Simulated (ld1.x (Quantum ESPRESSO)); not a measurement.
# Hg: a PAW potential and its near relatives

Aim: generate and test one potential in full, then change a few of its settings and see what happens to hardness, ghosts and transferability.

Program: ld1.x (Quantum ESPRESSO) 7.5. Reference atom: LDA (PZ), scalar-relativistic, spherical and spin-unpolarised. All values are calculated.

## (1) The design

Typed settings, in words:

| Item | Value |
| --- | --- |
| element | mercury (Hg, Z = 80) |
| type | PAW |
| frozen core | [Kr] 4d10 4f14 |
| valence charge | 20 |
| reference configuration | 5s2 5p6 5d10 6s2 6p0 |
| partial waves | 5s (bound): rcut 1.60, rcutus 1.70 bohr; 6s (bound): rcut 1.60, rcutus 1.70 bohr; 5p (bound): rcut 1.55, rcutus 1.65 bohr; 6p (bound, empty): rcut 1.55, rcutus 1.65 bohr; 5d (bound): rcut 1.25, rcutus 1.45 bohr; 5d channel at -0.15 Ry: rcut 1.25, rcutus 1.45 bohr |
| local potential | all-electron potential smoothed inside 1.25 bohr (lloc = -1) |
| core correction | Bessel-smoothed model core inside 0.94 bohr |
| augmentation charge | PSQ, inside the norm-conserving radii |

## (2) Generation of the first potential

Hg.in reads:

```
 &input
   title='Hg', zed=80., rel=1, dft='PZ', iswitch=3,
   config='[Xe] 4f14 5d10 6s2 6p0',
   nld=3, rlderiv=1.85, eminld=-11.0, emaxld=5.0, deld=0.04
 /
 &inputp
   pseudotype=3, lpaw=.true., tm=.true., lloc=-1, rcloc=1.25,
   nlcc=.true., new_core_ps=.true., rcore=0.94,
   which_augfun='PSQ', rmatch_augfun_nc=.true.,
   file_pseudopw='Hg.UPF', file_wfcaegen='ae.wfc', file_wfcncgen='nc.wfc', file_beta='beta', file_chi='chi', file_wfcusgen='us.wfc'
 /
6
5S  1  0   2.00   0.00  1.60  1.70  0.0
6S  2  0   2.00   0.00  1.60  1.70  0.0
5P  2  1   6.00   0.00  1.55  1.65  0.0
6P  3  1   0.00   0.00  1.55  1.65  0.0
5D  3  2  10.00   0.00  1.25  1.45  0.0
5D  3  2   0.00  -0.15  1.25  1.45  0.0
 &test
   configts(1)='5s2 5p6 5d10 6s2 6p0'
 /
```

Command:

```
$ ld1.x < Hg.in > Hg.out
```

The output, Hg.out (without the banner and most projector matrices):

```text
     Program LD1 v.7.5
     --------------------------- All-electron run ----------------------------

     Hg
     scalar relativistic calculation

     atomic number is 80.00
     dft =PZ   lsd =0 sic =0 latt =0  beta=0.20 tr2=1.0E-14
     Exchange-correlation= PZ
                           (   1   1   0   0   0   0   0)
     mesh =1279 r(mesh) =  98.78773 a.u. xmin = -7.00 dx = 0.01250
     1 Ry =  13.60569312 eV, c = 137.03599908

     n l     nl                  e(Ry)          e(Ha)          e(eV)
     1 0     1S 1( 2.00)     -6109.3438     -3054.6719    -83121.8573
     2 0     2S 1( 2.00)     -1082.8652      -541.4326    -14733.1314
     2 1     2P 1( 6.00)      -934.0141      -467.0071    -12707.9094
     3 0     3S 1( 2.00)      -256.9428      -128.4714     -3495.8843
     3 1     3P 1( 6.00)      -213.9500      -106.9750     -2910.9376
     4 0     4S 1( 2.00)       -56.4439       -28.2220      -767.9587
     4 1     4P 1( 6.00)       -42.3466       -21.1733      -576.1554
     3 2     3D 1(10.00)      -168.6784       -84.3392     -2294.9862
     5 0     5S 1( 2.00)        -8.7140        -4.3570      -118.5599
     5 1     5P 1( 6.00)        -4.9068        -2.4534       -66.7598
     4 2     4D 1(10.00)       -25.6285       -12.8142      -348.6934
     4 3     4F 1(14.00)        -7.0805        -3.5402       -96.3346
     5 2     5D 1(10.00)        -0.7400        -0.3700       -10.0683
     6 0     6S 1( 2.00)        -0.5244        -0.2622        -7.1347
     6 1     6P 1( 0.00)        -0.0874        -0.0437        -1.1886

     final scf error:  4.6E-16 reached in  36 iterations

     Etot =  -39223.963748 Ry,  -19611.981874 Ha, -533669.213822 eV

     Ekin =   44033.292730 Ry,   22016.646365 Ha,  599103.468075 eV
     Encl =  -97747.049820 Ry,  -48873.524910 Ha,-1329916.363534 eV
     Eh   =   15209.031569 Ry,    7604.515785 Ha,  206929.416231 eV
     Exc  =    -719.238227 Ry,    -359.619113 Ha,   -9785.734594 eV

     normalization and overlap integrals

     s(1S/1S) =  1.000000  <r> =   0.0166  <r2> =    0.0004  r(max) =   0.0102
     s(2S/2S) =  1.000000  <r> =   0.0700  <r2> =    0.0058  r(max) =   0.0589
     s(2P/2P) =  1.000000  <r> =   0.0633  <r2> =    0.0049  r(max) =   0.0488
     s(3S/3S) =  1.000000  <r> =   0.1808  <r2> =    0.0374  r(max) =   0.1662
     s(3P/3P) =  1.000000  <r> =   0.1822  <r2> =    0.0385  r(max) =   0.1662
     s(4S/4S) =  1.000000  <r> =   0.3994  <r2> =    0.1801  r(max) =   0.3746
     s(4P/4P) =  1.000000  <r> =   0.4258  <r2> =    0.2060  r(max) =   0.3938
     s(3D/3D) =  1.000000  <r> =   0.1651  <r2> =    0.0319  r(max) =   0.1361
     s(5S/5S) =  1.000000  <r> =   0.9003  <r2> =    0.9094  r(max) =   0.8232
     s(5P/5P) =  1.000000  <r> =   1.0386  <r2> =    1.2205  r(max) =   0.9212
     s(4D/4D) =  1.000000  <r> =   0.4492  <r2> =    0.2331  r(max) =   0.4037
     s(4F/4F) =  1.000000  <r> =   0.4826  <r2> =    0.2811  r(max) =   0.3653
     s(5D/5D) =  1.000000  <r> =   1.5015  <r2> =    2.6971  r(max) =   1.1682
     s(6S/6S) =  1.000000  <r> =   2.6781  <r2> =    8.2407  r(max) =   2.2100
     s(6P/6P) =  1.000000  <r> =   4.3563  <r2> =   22.8163  r(max) =   3.2559

     ------------------------ End of All-electron run ------------------------

     --------------------- Generating PAW atomic setup --------------------

      Generating local potential from pseudized AE potential:
      Matching radius rcloc =   1.2500

      Local pseudo, rcloc= 1.244 Estimated cut-off energy=    16.43 Ry

      Computing core charge for nlcc:

       r > 0.94 : true rho core
      Core charge pseudized with two Bessel functions
      Integrated core pseudo-charge :  13.89
      Wfc-us  5S rcutus= 1.721  Estimated cut-off energy=    19.67 Ry
      Wfc-us  6S rcutus= 1.721  Estimated cut-off energy=    39.89 Ry
      Wfc-us  5P rcutus= 1.637  Estimated cut-off energy=    32.11 Ry
      Wfc-us  6P rcutus= 1.637  Estimated cut-off energy=    58.96 Ry
      Wfc-us  5D rcutus= 1.445  Estimated cut-off energy=    54.64 Ry
      Wfc-us  5D rcutus= 1.445  Estimated cut-off energy=    56.18 Ry

     Required augmentation: PSQ   radius:    1.700000

     Q pseudized with Bessel functions
     Expected ecutrho=     260.1242 due to l1=  2   l2=  2

     Estimated PAW energy = -989.901015 Ryd

     The PAW screened D coefficients
    10.74957    12.81246     0.00000     0.00000     0.00000     0.00000
    12.81246    10.40635     0.00000     0.00000     0.00000     0.00000
     0.00000     0.00000     3.25737     2.37916     0.00000     0.00000
     0.00000     0.00000     2.37916     0.94196     0.00000     0.00000
     0.00000     0.00000     0.00000     0.00000     1.12758     0.79044
     0.00000     0.00000     0.00000     0.00000     0.79044     0.55519

     The PAW descreened D coefficients (US)
     8.77314     1.44063     0.00000     0.00000     0.00000     0.00000
     1.44063    -0.32769     0.00000     0.00000     0.00000     0.00000
     0.00000     0.00000     4.82929    -0.87169     0.00000     0.00000
     0.00000     0.00000    -0.87169    -1.13901     0.00000     0.00000
     0.00000     0.00000     0.00000     0.00000     1.02308     0.71295
     0.00000     0.00000     0.00000     0.00000     0.71295     0.49861

     ------------------- End of pseudopotential generation -------------------

     [... the all-electron block is printed once more ...]


     Computing logarithmic derivative in   1.84364
     Computing logarithmic derivative in   1.84364
     Computing the partial wave expansion
     R is outside the sphere for l=    0 j= 0.00
     R is outside the sphere for l=    0 j= 0.00
     R is outside the sphere for l=    1 j= 0.00
     R is outside the sphere for l=    1 j= 0.00
     R is outside the sphere for l=    2 j= 0.00
     R is outside the sphere for l=    2 j= 0.00

     ---------------------- Testing the pseudopotential ----------------------

     Hg
     scalar relativistic calculation

     atomic number is 80.00   valence charge is 20.00
     dft = SLA  PZ   NOGX NOGC   lsd =0 sic =0 latt =0  beta=0.20 tr2=1.0E-14
     mesh =1279 r(mesh) =  98.78773 xmin = -7.00 dx = 0.01250

     n l     nl             e AE (Ry)        e PS (Ry)    De AE-PS (Ry)
     1 0     5S   1( 2.00)       -8.71399       -8.71393       -0.00006
     2 1     5P   1( 6.00)       -4.90676       -4.90668       -0.00007
     3 2     5D   1(10.00)       -0.74000       -0.73996       -0.00004
     2 0     6S   1( 2.00)       -0.52439       -0.52439        0.00000
     3 1     6P   1( 0.00)       -0.08736       -0.08734       -0.00001

     eps = 9.3E-15  iter =  8

     Etot =  -39223.963748 Ry,  -19611.981874 Ha, -533669.213822 eV
     Etotps =  -989.901077 Ry,    -494.950538 Ha,  -13468.290273 eV

     Ekin =     516.476354 Ry,     258.238177 Ha,    7027.018776 eV
     Encl =   -1050.001084 Ry,    -525.000542 Ha,  -14285.992527 eV
     Ehrt =     262.861918 Ry,     131.430959 Ha,    3576.418594 eV
     Ecxc =    -719.238265 Ry,    -359.619132 Ha,   -9785.735115 eV
     (Ecc =     -40.673037 Ry,     -20.336519 Ha,    -553.384861 eV)

     ---------------------- End of pseudopotential test ----------------------
```

Run time: 7.2 s. Hardware: 1 thread, shared host. (Generation and the later configuration tests together.)

Partial waves on a coarse radial grid (AE all-electron, PS pseudo):

```csv
r (bohr),5d AE,5d PS
0.085,0.2798,0.0020
0.170,0.0970,0.0157
0.255,-0.2934,0.0506
0.340,-0.4398,0.1121
0.425,-0.3398,0.2006
0.510,-0.1130,0.3114
0.595,0.1448,0.4359
0.680,0.3808,0.5626
0.765,0.5723,0.6801
0.850,0.7144,0.7783
0.935,0.8107,0.8507
1.020,0.8684,0.8950
1.105,0.8955,0.9127
1.190,0.8994,0.9089
1.275,0.8864,0.8901
1.360,0.8614,0.8620
1.445,0.8284,0.8284
1.530,0.7904,0.7904
1.615,0.7495,0.7495
1.700,0.7074,0.7074
1.785,0.6651,0.6651
1.870,0.6236,0.6236
1.955,0.5833,0.5833
2.040,0.5447,0.5447
2.125,0.5078,0.5078
2.210,0.4729,0.4729
```

## (3) Testing the new file in other configurations

Hg.test.in reads:

```
 &input
   title='Hg', zed=80., rel=1, dft='PZ', iswitch=2,
   config='[Xe] 4f14 5d10 6s2 6p0'
 /
 &test
   file_pseudo='Hg.UPF', nconf=10,
   configts(1)='5s2 5p6 5d10 6s2 6p0',
   configts(2)='5s2 5p6 5d10 6s1 6p0',
   configts(3)='5s2 5p6 5d10 6s0 6p0',
   configts(4)='5s2 5p6 5d9 6s0 6p0',
   configts(5)='5s2 5p6 5d9 6s2 6p0',
   configts(6)='5s2 5p6 5d10 6s0 6p2',
   configts(7)='5s2 5p6 5d10 6s1.5 6p0',
   configts(8)='5s2 5p5 5d10 6s2 6p0',
   configts(9)='5s2 5p6 5d10 6s1 6p0', lsdts(9)=1,
   configts(10)='5s2 5p6 5d9 6s0 6p0', lsdts(10)=1
 /
```

Command:

```
$ ld1.x < Hg.test.in > Hg.test.out
```

Hg.test.out, the pseudopotential blocks:

```text
     ---------------------- Testing the pseudopotential ----------------------

     Hg
     scalar relativistic calculation

     atomic number is 80.00   valence charge is 20.00
     dft =SLA  PZ   NOGX NOGC   lsd =0 sic =0 latt =0  beta=0.20 tr2=1.0E-14
     mesh =1279 r(mesh) =  98.78773 xmin = -7.00 dx = 0.01250

     n l     nl             e AE (Ry)        e PS (Ry)    De AE-PS (Ry)
     1 0     5S   1( 2.00)       -8.71399       -8.71393       -0.00006
     2 1     5P   1( 6.00)       -4.90676       -4.90668       -0.00007
     3 2     5D   1(10.00)       -0.74000       -0.73996       -0.00004
     2 0     6S   1( 2.00)       -0.52439       -0.52439        0.00000
     3 1     6P   1( 0.00)       -0.08736       -0.08734       -0.00001

     eps = 9.2E-15  iter =  8

     Etot =  -39223.963748 Ry,  -19611.981874 Ha, -533669.213822 eV
     Etotps =  -989.901077 Ry,    -494.950538 Ha,  -13468.290273 eV

     Ekin =     516.476354 Ry,     258.238177 Ha,    7027.018776 eV
     Encl =   -1050.001084 Ry,    -525.000542 Ha,  -14285.992528 eV
     Ehrt =     262.861918 Ry,     131.430959 Ha,    3576.418594 eV
     Ecxc =    -719.238265 Ry,    -359.619132 Ha,   -9785.735115 eV
     (Ecc =     -40.673037 Ry,     -20.336519 Ha,    -553.384861 eV)

     ---------------------- End of pseudopotential test ----------------------

     ---------------------- Testing the pseudopotential ----------------------

     Hg
     [...]
     n l     nl             e AE (Ry)        e PS (Ry)    De AE-PS (Ry)
     1 0     5S   1( 2.00)       -9.38540       -9.38396       -0.00144
     2 1     5P   1( 6.00)       -5.57991       -5.57969       -0.00021
     3 2     5D   1(10.00)       -1.40385       -1.40409        0.00023
     2 0     6S   1( 1.00)       -1.11066       -1.11016       -0.00050
     3 1     6P   1( 0.00)       -0.56438       -0.56476        0.00039

     eps = 1.3E-16  iter = 13

     Etot =  -39223.151752 Ry,  -19611.575876 Ha, -533658.166049 eV
     Etotps =  -989.089056 Ry,    -494.544528 Ha,  -13457.242170 eV
     dEtot_ae =       0.811996 Ry
     dEtot_ps =       0.812021 Ry,   Delta E=      -0.000024 Ry

     [...]
     ---------------------- End of pseudopotential test ----------------------

     ---------------------- Testing the pseudopotential ----------------------

     Hg
     [...]
     n l     nl             e AE (Ry)        e PS (Ry)    De AE-PS (Ry)
     1 0     5S   1( 2.00)      -10.13340      -10.13137       -0.00202
     2 1     5P   1( 6.00)       -6.32868       -6.32776       -0.00092
     3 2     5D   1(10.00)       -2.13676       -2.13649       -0.00027
     2 0     6S   1( 0.00)       -1.74819       -1.74926        0.00107
     3 1     6P   1( 0.00)       -1.10718       -1.10749        0.00031

     eps = 6.1E-15  iter = 14

     Etot =  -39221.726158 Ry,  -19610.863079 Ha, -533638.769859 eV
     Etotps =  -987.663199 Ry,    -493.831599 Ha,  -13437.842393 eV
     dEtot_ae =       2.237590 Ry
     dEtot_ps =       2.237878 Ry,   Delta E=      -0.000288 Ry

     [...]
     ---------------------- End of pseudopotential test ----------------------

     ---------------------- Testing the pseudopotential ----------------------

     Hg
     [...]
     n l     nl             e AE (Ry)        e PS (Ry)    De AE-PS (Ry)
     1 0     5S   1( 2.00)      -11.23581      -11.23318       -0.00263
     2 1     5P   1( 6.00)       -7.41229       -7.41113       -0.00116
     3 2     5D   1( 9.00)       -3.14290       -3.14240       -0.00050
     2 0     6S   1( 0.00)       -2.54231       -2.54253        0.00022
     3 1     6P   1( 0.00)       -1.78640       -1.78701        0.00061

     eps = 5.3E-15  iter = 11

     Etot =  -39219.093989 Ry,  -19609.546995 Ha, -533602.957381 eV
     Etotps =  -985.030748 Ry,    -492.515374 Ha,  -13402.026081 eV
     dEtot_ae =       4.869759 Ry
     dEtot_ps =       4.870328 Ry,   Delta E=      -0.000570 Ry

     [...]
     ---------------------- End of pseudopotential test ----------------------

     ---------------------- Testing the pseudopotential ----------------------

     Hg
     [...]
     n l     nl             e AE (Ry)        e PS (Ry)    De AE-PS (Ry)
     1 0     5S   1( 2.00)       -9.64441       -9.64563        0.00123
     2 1     5P   1( 6.00)       -5.82335       -5.82259       -0.00076
     3 2     5D   1( 9.00)       -1.59316       -1.59193       -0.00122
     2 0     6S   1( 2.00)       -1.19643       -1.19763        0.00120
     3 1     6P   1( 0.00)       -0.61483       -0.61388       -0.00095

     eps = 9.4E-15  iter = 19

     Etot =  -39222.807445 Ry,  -19611.403723 Ha, -533653.481521 eV
     Etotps =  -988.745153 Ry,    -494.372577 Ha,  -13452.563129 eV
     dEtot_ae =       1.156303 Ry
     dEtot_ps =       1.155924 Ry,   Delta E=       0.000379 Ry

     [...]
     ---------------------- End of pseudopotential test ----------------------

     ---------------------- Testing the pseudopotential ----------------------

     Hg
     [...]
     n l     nl             e AE (Ry)        e PS (Ry)    De AE-PS (Ry)
     1 0     5S   1( 2.00)       -9.01393       -9.01034       -0.00359
     2 1     5P   1( 6.00)       -5.20773       -5.20592       -0.00181
     3 2     5D   1(10.00)       -1.02539       -1.02469       -0.00069
     2 0     6S   1( 0.00)       -0.72944       -0.73116        0.00172
     3 1     6P   1( 2.00)       -0.22529       -0.22541        0.00012

     eps = 2.9E-15  iter = 21

     Etot =  -39223.022921 Ry,  -19611.511460 Ha, -533656.413214 eV
     Etotps =  -988.960973 Ry,    -494.480487 Ha,  -13455.499513 eV
     dEtot_ae =       0.940827 Ry
     dEtot_ps =       0.940103 Ry,   Delta E=       0.000724 Ry

     [...]
     ---------------------- End of pseudopotential test ----------------------

     ---------------------- Testing the pseudopotential ----------------------

     Hg
     [...]
     n l     nl             e AE (Ry)        e PS (Ry)    De AE-PS (Ry)
     1 0     5S   1( 2.00)       -9.03881       -9.03815       -0.00066
     2 1     5P   1( 6.00)       -5.23254       -5.23250       -0.00004
     3 2     5D   1(10.00)       -1.06194       -1.06212        0.00018
     2 0     6S   1( 1.50)       -0.80967       -0.80943       -0.00024
     3 1     6P   1( 0.00)       -0.31443       -0.31461        0.00018

     eps = 5.6E-16  iter = 12

     Etot =  -39223.631074 Ry,  -19611.815537 Ha, -533664.687569 eV
     Etotps =  -989.568346 Ry,    -494.784173 Ha,  -13463.763238 eV
     dEtot_ae =       0.332673 Ry
     dEtot_ps =       0.332731 Ry,   Delta E=      -0.000057 Ry

     [...]
     ---------------------- End of pseudopotential test ----------------------

     ---------------------- Testing the pseudopotential ----------------------

     Hg
     [...]
     n l     nl             e AE (Ry)        e PS (Ry)    De AE-PS (Ry)
     1 0     5S   1( 2.00)       -9.78378       -9.78595        0.00217
     2 1     5P   1( 5.00)       -5.93885       -5.93938        0.00053
     3 2     5D   1(10.00)       -1.66079       -1.66012       -0.00067
     2 0     6S   1( 2.00)       -1.20949       -1.21022        0.00073
     3 1     6P   1( 0.00)       -0.61899       -0.61852       -0.00047

     eps = 8.4E-15  iter = 15

     Etot =  -39218.559234 Ry,  -19609.279617 Ha, -533595.681667 eV
     Etotps =  -984.490012 Ry,    -492.245006 Ha,  -13394.668986 eV
     dEtot_ae =       5.404514 Ry
     dEtot_ps =       5.411065 Ry,   Delta E=      -0.006551 Ry

     [...]
     ---------------------- End of pseudopotential test ----------------------

     ---------------------- Testing the pseudopotential ----------------------

     Hg
     [...]
     n l     nl             e AE (Ry)        e PS (Ry)    De AE-PS (Ry)
     1 0     5S   1( 1.00)       -9.38523       -9.38338       -0.00185
     2 1     5P   1( 3.00)       -5.58089       -5.58034       -0.00055
     3 2     5D   1( 5.00)       -1.41217       -1.41226        0.00010
     2 0     6S   1( 1.00)       -1.13196       -1.13161       -0.00035
     3 1     6P   1( 0.00)       -0.58261       -0.58300        0.00040
     1 0     5S   2( 1.00)       -9.38224       -9.38047       -0.00177
     2 1     5P   2( 3.00)       -5.57570       -5.57566       -0.00004
     3 2     5D   2( 5.00)       -1.39213       -1.39251        0.00038
     2 0     6S   2( 0.00)       -1.08410       -1.08298       -0.00112
     3 1     6P   2( 0.00)       -0.54062       -0.54110        0.00048

     eps = 2.7E-15  iter = 17

     Etot =  -39223.163589 Ry,  -19611.581794 Ha, -533658.327099 eV
     Etotps =  -989.101084 Ry,    -494.550542 Ha,  -13457.405817 eV
     dEtot_ae =       0.800159 Ry
     dEtot_ps =       0.799993 Ry,   Delta E=       0.000167 Ry

     [...]
     ---------------------- End of pseudopotential test ----------------------

     ---------------------- Testing the pseudopotential ----------------------

     Hg
     [...]
     n l     nl             e AE (Ry)        e PS (Ry)    De AE-PS (Ry)
     1 0     5S   1( 1.00)      -11.25346      -11.25059       -0.00287
     2 1     5P   1( 3.00)       -7.43294       -7.43170       -0.00124
     3 2     5D   1( 5.00)       -3.16448       -3.16398       -0.00050
     2 0     6S   1( 0.00)       -2.55504       -2.55494       -0.00010
     3 1     6P   1( 0.00)       -1.79463       -1.79532        0.00068
     1 0     5S   2( 1.00)      -11.21659      -11.21422       -0.00237
     2 1     5P   2( 3.00)       -7.38999       -7.38890       -0.00108
     3 2     5D   2( 4.00)       -3.11970       -3.11920       -0.00050
     2 0     6S   2( 0.00)       -2.52856       -2.52909        0.00053
     3 1     6P   2( 0.00)       -1.77749       -1.77803        0.00054

     eps = 8.6E-15  iter = 11

     Etot =  -39219.105174 Ry,  -19609.552587 Ha, -533603.109559 eV
     Etotps =  -985.041936 Ry,    -492.520968 Ha,  -13402.178295 eV
     dEtot_ae =       4.858574 Ry
     dEtot_ps =       4.859141 Ry,   Delta E=      -0.000567 Ry

     [...]
     ---------------------- End of pseudopotential test ----------------------
```

The tests as a table, with energies relative to 5s2 5p6 5d10 6s2 6p0. Spin-polarised rows fill open shells by Hund's rule and count from the unpolarised reference.

```tsv
valence configuration	charge	ΔE all-electron (eV)	error AE − PS (meV)
5s2 5p6 5d10 6s1 6p0	+1	11.048	-0.3
5s2 5p6 5d10 6s0 6p0	+2	30.444	-3.9
5s2 5p6 5d9 6s0 6p0	+3	66.256	-7.8
5s2 5p6 5d9 6s2 6p0	+1	15.732	+5.2
5s2 5p6 5d10 6s0 6p2	0	12.801	+9.9
5s2 5p6 5d10 6s1.5 6p0	+0.5	4.526	-0.8
5s2 5p5 5d10 6s2 6p0	+1	73.532	-89
5s2 5p6 5d10 6s1 6p0 (spin-polarised)	+1	10.887	+2.3
5s2 5p6 5d9 6s0 6p0 (spin-polarised)	+3	66.104	-7.7
```

[end of part 1 of 2]
